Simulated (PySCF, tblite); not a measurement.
# C₅H₁₆GaNS: geometry, infrared bands and NMR shifts

What infrared bands and NMR shifts should C₅H₁₆GaNS (`CC(C)CS[CH2][GaH2-][NH3+]`) show?

Computed with tblite 0.8.0 and PySCF 2.14.0, with density-fitted response routines of our own, on a single molecule in the gas phase. Atoms count from 0, in the outputs and in this text.

## 1. The molecule as given

24 atoms, charge 0, multiplicity 1; geometry from: force field or distance geometry start.

Bonds of the start (Å): C0–C1 1.51, C1–C2 1.51, C1–C3 1.50, C3–S4 1.79, S4–C5 1.78, C5–Ga6 2.02, Ga6–N7 1.92, C0–H8 1.11, C0–H9 1.10, C0–H10 1.11, C1–H11 1.12, C2–H12 1.09, C2–H13 1.13, C2–H14 1.13, C3–H15 1.11, C3–H16 1.12, C5–H17 1.10, C5–H18 1.14, Ga6–H19 1.59, Ga6–H20 1.62, N7–H21 1.05, N7–H22 1.03, N7–H23 1.07.

## 2. Relaxing the molecule with GFN2-xTB

What the job is given:

```
{"job": {"kind": "relax", "xc": "GFN2-xTB", "basis": "xTB"}, "charge": 0, "multiplicity": 1}
C     -2.938000     1.207300     0.077700
C     -2.152700     0.168900    -0.691500
C     -1.874000    -0.995000     0.232900
C     -0.948000     0.736600    -1.378400
S      0.245300     1.505800    -0.286200
C      1.116200     0.419000     0.823800
Ga     2.311000    -0.770800    -0.285400
N      4.143800    -0.531700     0.246700
H     -3.677400     1.642700    -0.628100
H     -2.323000     2.045900     0.426200
H     -3.514300     0.690500     0.876700
H     -2.861200    -0.219000    -1.461100
H     -0.891200    -1.406200     0.017100
H     -2.602300    -1.839800     0.045000
H     -1.980200    -0.686000     1.310500
H     -0.501900    -0.072200    -1.988600
H     -1.328400     1.534100    -2.063200
H      0.498000    -0.148200     1.534300
H      1.846800     1.024700     1.452700
H      2.098000    -0.383100    -1.812800
H      1.874600    -2.300000    -0.003000
H      4.691800    -0.389900    -0.635700
H      4.233400     0.226300     0.945300
H      4.522100    -1.439900     0.655200
```

Command:

```bash
> OMP_NUM_THREADS=1 python probes_run.py task.json out
```

The driver reads the jobs from task.json and runs them one after another.

The log of the run:

```text
step      E/eV     max force
  0    -711.83866    2.880
  1    -712.29136    2.107
  2    -712.52719    1.213
  3    -712.63112    0.677
  4    -712.73352    0.872
  5    -712.79453    0.718
  6    -712.84081    0.402
  7    -712.86704    0.437
  8    -712.89310    0.561
  9    -712.91666    0.456
 10    -712.93369    0.320
 11    -712.94634    0.319
 12    -712.96016    0.254
 13    -712.97372    0.294
 14    -712.98414    0.278
 15    -712.99152    0.265
 16    -712.99698    0.184
 17    -713.00199    0.230
 18    -713.00665    0.183
 19    -713.01087    0.251
 20    -713.01589    0.233
 21    -713.02212    0.253
 22    -713.02939    0.314
 23    -713.03736    0.272
 24    -713.04553    0.253
 25    -713.05303    0.227
 26    -713.05931    0.184
 27    -713.06412    0.136
 28    -713.06832    0.161
 29    -713.07293    0.215
 30    -713.07740    0.187
 31    -713.08114    0.183
 32    -713.08449    0.216
 33    -713.08826    0.212
 34    -713.09263    0.170
 35    -713.09671    0.123
 36    -713.10011    0.147
 37    -713.10371    0.216
 38    -713.10799    0.218
 39    -713.11095    0.160
 40    -713.11356    0.146
 41    -713.11580    0.094
 42    -713.11732    0.084
 43    -713.11920    0.110
 44    -713.12153    0.120
 45    -713.12331    0.084
 46    -713.12445    0.073
 47    -713.12565    0.098
 48    -713.12708    0.114
 49    -713.12862    0.088
 50    -713.12982    0.071
 51    -713.13066    0.077
 52    -713.13144    0.073
 53    -713.13230    0.071
 54    -713.13319    0.063
 55    -713.13407    0.081
 56    -713.13495    0.095
 57    -713.13577    0.078
 58    -713.13645    0.051
 59    -713.13698    0.050
 60    -713.13744    0.050
 61    -713.13787    0.056
 62    -713.13857    0.045
 63    -713.13919    0.043
 64    -713.13976    0.051
 65    -713.14037    0.071
 66    -713.14129    0.085
 67    -713.14262    0.084
 68    -713.14424    0.088
 69    -713.14570    0.075
 70    -713.14697    0.067
 71    -713.14840    0.092
 72    -713.15031    0.099
 73    -713.15234    0.102
 74    -713.15398    0.087
 75    -713.15517    0.078
 76    -713.15577    0.112
 77    -713.15711    0.122
 78    -713.15856    0.113
 79    -713.16188    0.086
 80    -713.16272    0.083
 81    -713.16384    0.086
 82    -713.16474    0.078
 83    -713.16577    0.080
 84    -713.16701    0.079
 85    -713.16904    0.086
 86    -713.17074    0.091
 87    -713.17298    0.089
 88    -713.17516    0.102
 89    -713.17700    0.089
 90    -713.17747    0.229
 91    -713.17922    0.059
 92    -713.18014    0.066
 93    -713.18160    0.102
 94    -713.18281    0.085
 95    -713.18440    0.085
 96    -713.18599    0.087
 97    -713.18762    0.084
 98    -713.18904    0.082
 99    -713.19038    0.087
100    -713.19169    0.126
101    -713.19327    0.086
102    -713.19526    0.088
103    -713.19791    0.076
104    -713.19901    0.058
105    -713.20039    0.076
106    -713.20099    0.057
107    -713.20140    0.042
108    -713.20168    0.043
109    -713.20200    0.058
110    -713.20233    0.047
111    -713.20274    0.039
112    -713.20301    0.030
113    -713.20318    0.030
114    -713.20332    0.027
115    -713.20352    0.033
116    -713.20373    0.029
117    -713.20386    0.020
118    -713.20394    0.020
119    -713.20401    0.016
120    -713.20408    0.021
121    -713.20413    0.014
122    -713.20416    0.008
```

Along the way: (not every step is listed)

| step | energy from step 0 (eV) | largest force (eV/Å) |
| --- | --- | --- |
| 0 | 0.0000 | 2.8804 |
| 1 | -0.4527 | 2.1074 |
| 2 | -0.6885 | 1.2132 |
| 3 | -0.7925 | 0.6772 |
| 4 | -0.8949 | 0.8720 |
| 5 | -0.9559 | 0.7184 |
| 6 | -1.0022 | 0.4023 |
| 7 | -1.0284 | 0.4366 |
| 8 | -1.0544 | 0.5608 |
| 18 | -1.1680 | 0.1830 |
| 28 | -1.2297 | 0.1608 |
| 38 | -1.2693 | 0.2176 |
| 48 | -1.2884 | 0.1142 |
| 58 | -1.2978 | 0.0512 |
| 68 | -1.3056 | 0.0876 |
| 78 | -1.3199 | 0.1131 |
| 88 | -1.3365 | 0.1023 |
| 98 | -1.3504 | 0.0823 |
| 108 | -1.3630 | 0.0431 |
| 117 | -1.3652 | 0.0205 |
| 118 | -1.3653 | 0.0196 |
| 119 | -1.3654 | 0.0158 |
| 120 | -1.3654 | 0.0211 |
| 121 | -1.3655 | 0.0141 |
| 122 | -1.3655 | 0.0082 |

Distances of close pairs at the start and the end, largest changes first:

| bond | before (Å) | after (Å) | change (Å) |
| --- | --- | --- | --- |
| Ga6–N7 | 1.923 | 2.165 | +0.241 |
| Ga6–H20 | 1.615 | 1.553 | -0.062 |
| S4–C5 | 1.781 | 1.833 | +0.052 |
| N7–H23 | 1.065 | 1.019 | -0.046 |
| C2–H13 | 1.131 | 1.088 | -0.043 |
| Ga6–H19 | 1.590 | 1.551 | -0.039 |
| C5–H18 | 1.138 | 1.099 | -0.039 |
| C2–H14 | 1.126 | 1.088 | -0.038 |

The final coordinates are the input of the step that follows.

## 3. Harmonic vibrations with GFN2-xTB

What the job is given:

```
{"job": {"kind": "ir", "xc": "GFN2-xTB", "basis": "xTB"}, "charge": 0, "multiplicity": 1}
C     -3.191295     0.971753    -0.142083
C     -2.101637     0.028713    -0.646163
C     -1.730753    -0.991699     0.424945
C     -0.879214     0.820514    -1.104726
S     -0.066788     1.802133     0.199448
C      1.229203     0.677501     0.843024
Ga     2.002955    -0.474825    -0.627264
N      3.968964    -0.864700     0.190458
H     -3.528597     1.631749    -0.938061
H     -2.802277     1.584755     0.667844
H     -4.044089     0.406101     0.225538
H     -2.474738    -0.509544    -1.527522
H     -0.867328    -1.581562     0.104725
H     -2.562993    -1.666492     0.612511
H     -1.487964    -0.483703     1.355744
H     -0.113369     0.144955    -1.524122
H     -1.167626     1.545967    -1.867984
H      0.815449     0.146494     1.709840
H      1.983967     1.371418     1.239470
H      2.495529     0.223331    -1.921568
H      1.594963    -1.962866    -0.804128
H      4.488800    -1.443752    -0.467673
H      4.491683     0.000216     0.325236
H      3.935421    -1.356693     1.082405
```

The log of the run:

```text
mode    cm-1     km/mol
  1      43.0     11.37
  2      54.2      2.47
  3      70.4      6.19
  4      78.9      5.78
  5     101.2      8.45
  6     117.0      0.25
  7     136.5      0.90
  8     190.7      2.00
  9     215.7      0.06
 10     236.4      0.05
 11     269.5      0.20
 12     287.9     51.65
 13     304.6      1.35
 14     370.8      4.37
 15     382.9     12.07
 16     393.5     41.11
 17     397.2     61.66
 18     510.3     20.79
 19     531.5     44.97
 20     556.9     80.55
 21     607.0    158.51
 22     625.5    310.90
 23     683.7     11.72
 24     716.2    170.03
 25     725.3    334.35
 26     845.9      3.54
 27     865.4      1.54
 28     951.0      2.29
 29     989.9      2.63
 30     993.8      2.65
 31    1038.4     15.97
 32    1080.2      0.58
 33    1097.7      7.93
 34    1117.0     10.50
 35    1193.7      2.43
 36    1204.7      1.45
 37    1226.1    280.93
 38    1247.6      4.84
 39    1313.1     14.36
 40    1327.4      4.26
 41    1396.3      2.67
 42    1404.3      7.08
 43    1418.3      5.94
 44    1434.2      3.10
 45    1482.8     37.05
 46    1483.6      1.91
 47    1485.5     36.93
 48    1493.3      0.81
 49    1502.0      4.13
 50    1504.3      7.27
 51    1667.9    182.27
 52    1729.4    592.63
 53    2792.8    102.99
 54    2858.8     47.50
 55    2878.0     25.85
 56    2900.6     53.65
 57    2960.8     44.19
 58    2970.1     17.89
 59    3029.7     28.29
 60    3032.3     10.35
 61    3037.1     53.94
 62    3037.7     48.56
 63    3041.5     25.81
 64    3343.8     45.78
 65    3358.4     10.77
 66    3362.0     12.10
```

Which atoms move in the most intense modes:

| cm⁻¹ | km/mol | atoms |
| --- | --- | --- |
| 607 | 158.5 | H19 40 %, H20 17 %, H17 12 %, C5 12 % |
| 626 | 310.9 | H20 29 %, H19 21 %, H18 15 %, H17 15 % |
| 716 | 170.0 | C5 37 %, S4 23 %, C3 11 %, H19 11 % |
| 725 | 334.4 | H20 40 %, H19 38 %, C5 13 % |
| 1226 | 280.9 | H22 28 %, H21 28 %, H23 28 %, N7 15 % |
| 1668 | 182.3 | H20 65 %, H19 34 % |
| 1729 | 592.6 | H19 65 %, H20 33 % |
| 2793 | 103.0 | H15 93 % |

## 4. NMR shieldings: PBE0/pcSseg-1

Same as in step 3 but for these lines:

```diff
@@ -1,2 +1,2 @@
-{"job": {"kind": "ir", "xc": "GFN2-xTB", "basis": "xTB"}, "charge": 0, "multiplicity": 1}
+{"job": {"kind": "nmr", "xc": "PBE0", "basis": "pcSseg-1"}, "charge": 0, "multiplicity": 1}
 C     -3.191295     0.971753    -0.142083
```

Method: GIAO PBE0/pcSseg-1 NMR shielding, non-relativistic, gas phase.

The log of the run:

```text
coarse grid: 84304 points
cycle   1  E = -2576.9015322319  dE = -1.138e-01  |g| = 1.002e+00  |ddm| = 4.254e+00
cycle   2  E = -2576.8664140894  dE =  3.512e-02  |g| = 1.123e+00  |ddm| = 1.204e+00
cycle   3  E = -2577.0091674578  dE = -1.428e-01  |g| = 9.386e-02  |ddm| = 6.895e-01
cycle   4  E = -2577.0104318739  dE = -1.264e-03  |g| = 3.083e-02  |ddm| = 1.123e-01
cycle   5  E = -2577.0106621248  dE = -2.303e-04  |g| = 8.442e-03  |ddm| = 3.945e-02
cycle   6  E = -2577.0106788065  dE = -1.668e-05  |g| = 2.453e-03  |ddm| = 1.048e-02
cycle   7  E = -2577.0106802351  dE = -1.429e-06  |g| = 6.089e-04  |ddm| = 3.079e-03
final grid: 178024 points
cycle   8  E = -2577.0107239875  dE = -1.850e-07  |g| = 7.978e-04  |ddm| = 3.741e-03
cycle   9  E = -2577.0107238084  dE =  1.790e-07  |g| = 1.144e-03  |ddm| = 1.995e-03
cycle  10  E = -2577.0107241536  dE = -3.451e-07  |g| = 8.671e-05  |ddm| = 1.187e-03
cycle  11  E = -2577.0107241554  dE = -1.838e-09  |g| = 1.256e-05  |ddm| = 8.954e-05
cycle  12  E = -2577.0107241554  dE = -2.547e-11  |g| = 4.106e-06  |ddm| = 1.938e-05
converged SCF energy = -2577.0107241554

GIAO shielding tensors (ppm)
atom      isotropic    diamagn.    paramagn.     s11        s22        s33       span
  0 C      166.094     247.150     -81.056    147.976    161.901    188.406     40.429
  1 C      152.842     247.771     -94.929    143.361    152.144    163.021     19.660
  2 C      164.249     250.871     -86.622    148.755    160.419    183.572     34.816
  3 C      130.393     253.372    -122.979    113.118    137.942    140.118     27.000
  4 S      561.722    1058.111    -496.389    381.304    552.002    751.859    370.555
  5 C      162.609     255.043     -92.434    133.378    160.946    193.505     60.127
  6 Ga    1469.441    2639.614   -1170.173   1432.644   1448.564   1527.115     94.471
  7 N      239.993     317.101     -77.108    226.561    243.714    249.706     23.146
  8 H       31.188      29.313       1.875     26.439     28.004     39.119     12.680
  9 H       30.006      30.282      -0.276     24.821     31.773     33.425      8.604
 10 H       31.002      28.582       2.420     26.132     28.699     38.175     12.042
 11 H       29.791      32.358      -2.567     26.077     27.073     36.223     10.146
 12 H       30.249      33.097      -2.848     24.344     29.990     36.412     12.068
 13 H       30.783      31.279      -0.496     26.034     28.345     37.969     11.935
 14 H       30.401      33.031      -2.630     27.415     30.600     33.187      5.772
 15 H       29.366      33.930      -4.563     22.922     29.997     35.180     12.259
 16 H       28.826      33.451      -4.626     22.907     28.533     35.037     12.130
 17 H       29.115      33.711      -4.595     23.360     29.428     34.558     11.198
 18 H       30.151      32.771      -2.620     24.201     28.877     37.374     13.173
 19 H       27.133      30.747      -3.614     20.079     24.315     37.006     16.928
 20 H       26.939      31.016      -4.078     19.451     24.668     36.697     17.247
 21 H       29.703      26.803       2.901     22.597     25.677     40.837     18.240
 22 H       29.855      28.089       1.766     23.039     26.698     39.829     16.790
 23 H       29.926      29.072       0.853     23.097     26.762     39.918     16.822
```

It took 2.1 min on 1 thread of Arm Neoverse N1, shared host; peak memory 1.1 GiB.

The references, computed at this level on geometries of the same kind, shield at (ppm): ¹H TMS 31.72, ¹³C TMS 186.9, ¹⁵N NH3 267.7, ³³S CS2 504. Their shielding less the atom's gives the shift. The references are single molecules in the gas phase, so shifts against H2O, NH3, PH3, H3PO4 or CFCl3 are not on the usual liquid scales and can be off by tens of ppm. Atoms listed in one row are averaged.

| atoms | environment | σ (ppm) | δ (ppm) |
| --- | --- | --- | --- |
| C3 | sp3 CH2 bonded to S | 130.4 | 56.5 |
| C1 | sp3 CH | 152.8 | 34.1 |
| C5 | sp3 CH2 bonded to Ga and S | 162.6 | 24.3 |
| C0, C2 | methyl carbon | 165.2 | 21.8 |
| H19, H20 | hydrogen on a Ga bonded to C, N | 27.04 | 4.68 |
| H15, H16 | hydrogen on an sp3 CH2 bonded to S | 29.10 | 2.62 |
| H17, H18 | hydrogen on an sp3 CH2 bonded to Ga and S | 29.63 | 2.08 |
| H11 | hydrogen on an sp3 CH | 29.79 | 1.93 |
| H21, H22, H23 | hydrogen on a donor nitrogen of a Lewis adduct | 29.83 | 1.89 |
| H8, H9, H10, H12, H13, H14 | hydrogen on a methyl carbon | 30.60 | 1.11 |
| S4 | sulfide sulfur | 562 | -58 |
| Ga6 | Ga bonded to C, N, 2 H | 1469 | – |
| N7 | donor nitrogen of a Lewis adduct | 240.0 | 27.7 |

Charges from the same density, by scheme (e):

| atoms | Mulliken | IAO | Hirshfeld | ESP fit |
| --- | --- | --- | --- | --- |
| C0, C2 | -0.23 | -0.42 | -0.12 | -0.47 |
| C1 | -0.35 | -0.09 | -0.02 | 0.58 |
| C3 | -0.32 | -0.31 | -0.07 | -0.32 |
| S4 | -0.03 | 0.06 | -0.02 | -0.22 |
| C5 | -0.69 | -0.63 | -0.21 | -0.60 |
| Ga6 | 0.45 | 0.37 | 0.27 | 0.60 |
| N7 | -0.49 | -0.57 | -0.16 | -0.65 |

Mayer bond orders: C0–C1 1.03, C1–C2 1.03, C1–C3 1.00, C3–S4 1.01, S4–C5 0.99, C5–Ga6 0.74, Ga6–N7 0.30.

## 5. Outcome

| quantity | value |
| --- | --- |
| strongest single infrared mode (GFN2-xTB) | 1729 cm⁻¹, 593 km/mol |
| zero-point energy (GFN2-xTB) | 122.5 kcal/mol |
| ¹³C shifts against TMS (PBE0/pcSseg-1, means over atoms taken as alike) | 56.5, 34.1, 24.3, 21.8 ppm |
| ¹H shifts against TMS (PBE0/pcSseg-1, means over atoms taken as alike) | 4.68, 2.62, 2.08, 1.93, 1.89, 1.11 ppm |
| ³³S shifts against CS2 (PBE0/pcSseg-1) | -58 ppm |
| ¹⁵N shifts against NH3 (PBE0/pcSseg-1) | 27.7 ppm |
| shieldings of Ga (PBE0/pcSseg-1) | Ga6 1469.4 ppm |

The optimisation took 122 steps and gained 1.365 eV; among the close pairs (by a distance rule), Ga6–N7 changed most, from 1.923 to 2.165 Å. No mode is imaginary among the 66: a minimum at this level. The strongest single mode, at 1729 cm⁻¹, moves mainly H19 and H20. GFN2-xTB is a fitted tight-binding method: band positions and strengths are rough. Its intensities can rank the bands wrongly. At PBE0/pcSseg-1: The widest tensor belongs to S4: span 371 ppm, with a paramagnetic part of -496 ppm. Spin-orbit coupling is left out, which matters for shieldings and couplings at and beside the heavy atoms.
